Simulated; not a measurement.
# InHgH3: a trial structure relaxed

Aim: relax InHgH3 from this start, hexagonal perovskite (2H) type (P6_3/mmc, No. 194), and see where it ends.

Computed with an electronic-structure code (DFT PBE, scalar-relativistic, plane waves, PAW, unless a step's input says otherwise).

**1. The starting structure**

The structure is hexagonal, space group P6_3/mmc (No. 194). The conventional cell has a = 5.702 Å, b = 5.702 Å, c = 4.872 Å, α = 90.00°, β = 90.00°, γ = 120.00°. In (site symmetry -3m) is surrounded by 6 H at 1.89 Å. Hg (site symmetry -6m2) is surrounded by 12 H at 2.86 to 3.06 Å. H (site symmetry mm2) is surrounded by 2 In at 1.89 Å.

Structure file:

```
CELL_PARAMETERS angstrom
5.70241 0.00000 0.00000
-2.85120 4.93843 0.00000
0.00000 0.00000 4.87186
ATOMIC_POSITIONS crystal
In 0.00000 0.00000 0.50000
In 0.00000 0.00000 0.00000
Hg 0.33333 0.66667 0.75000
Hg 0.66667 0.33333 0.25000
H 0.14600 0.29200 0.25000
H 0.85400 0.14600 0.75000
H 0.85400 0.70800 0.75000
H 0.14600 0.85400 0.25000
H 0.70800 0.85400 0.25000
H 0.29200 0.14600 0.75000
```

**2. A first look at the start**

input.yaml reads:

```yaml
crystal:
  lattice:
    - [5.702408677, 0.0, 0.0]
    - [-2.8512043385, 4.938430777, 0.0]
    - [0.0, 0.0, 4.8718624754]
  atoms:
    - { symbol: In, position: [0.0, 0.0, 0.5] }
    - { symbol: In, position: [0.0, 0.0, 0.0] }
    - { symbol: Hg, position: [0.3333333333, 0.6666666667, 0.75] }
    - { symbol: Hg, position: [0.6666666667, 0.3333333333, 0.25] }
    - { symbol: H, position: [0.146, 0.2919999999, 0.25] }
    - { symbol: H, position: [0.854, 0.146, 0.75] }
    - { symbol: H, position: [0.854, 0.7080000001, 0.75] }
    - { symbol: H, position: [0.146, 0.854, 0.25] }
    - { symbol: H, position: [0.7080000001, 0.854, 0.25] }
    - { symbol: H, position: [0.2919999999, 0.146, 0.75] }
basis:
  ecutwfc: 420
kpoints:
  mp_grid: { grid: [6, 6, 4] }
hamiltonian:
  xc: pbe
scf:
  occupations: { method: gaussian, width: 0.1 }
  lower_state_search: "off"
output:
  forces: true
  stress: true
  eigenvalues: true
```

Launch:

```sh
$ dft run input.yaml --threads 1 --pin off --max-ram 2560MiB --backend cpu --events-out ev --progress --plain --runs-dir out
```

The log of the run, shortened:

```text
[...]
SCF converged after 7 iterations
Free energy (F): -38910.158593 eV
[...]
E sigma→0 (E₀):  -38910.153371 eV
Entropy (-TS):   -0.010444 eV (-1.044 meV/atom)
Fermi energy:    7.606095 eV
[...]
--- Forces (eV/Å), atoms counted from 1 ---
  atom   1  In     0.00000000    -0.00000000    -0.00000000
  atom   2  In     0.00000000     0.00000000     0.00000000
  atom   3  Hg     0.00000000    -0.00000000     0.00000000
  atom   4  Hg     0.00000000     0.00000000    -0.00000000
  atom   5  H      0.00000000     1.04711478     0.00000000
  atom   6  H     -0.90682800     0.52355739     0.00000000
  atom   7  H      0.00000000    -1.04711478    -0.00000000
  atom   8  H      0.90682800    -0.52355739     0.00000000
[...]
--- Stress (GPa, compression-positive) ---
       11.715191       0.000000      -0.000000
       -0.000000      11.715191      -0.000000
       -0.000000      -0.000000      25.813318
  P = ⅓ Tr σ = 16.4146 GPa (164.146 kbar)
--- Band table (eV; the first three rows and the last of 21) ---
[...]
```

It took 7.9 s on 1 thread of Arm Neoverse V1, shared host; peak memory 0.41 GiB.

Read-out: pressure 16.4 GPa, largest force 1.05 eV/Å, gap on this mesh none (metal). Stress or forces are large, so a loose relaxation on a coarse mesh comes first.

[end of part 1 of 4]
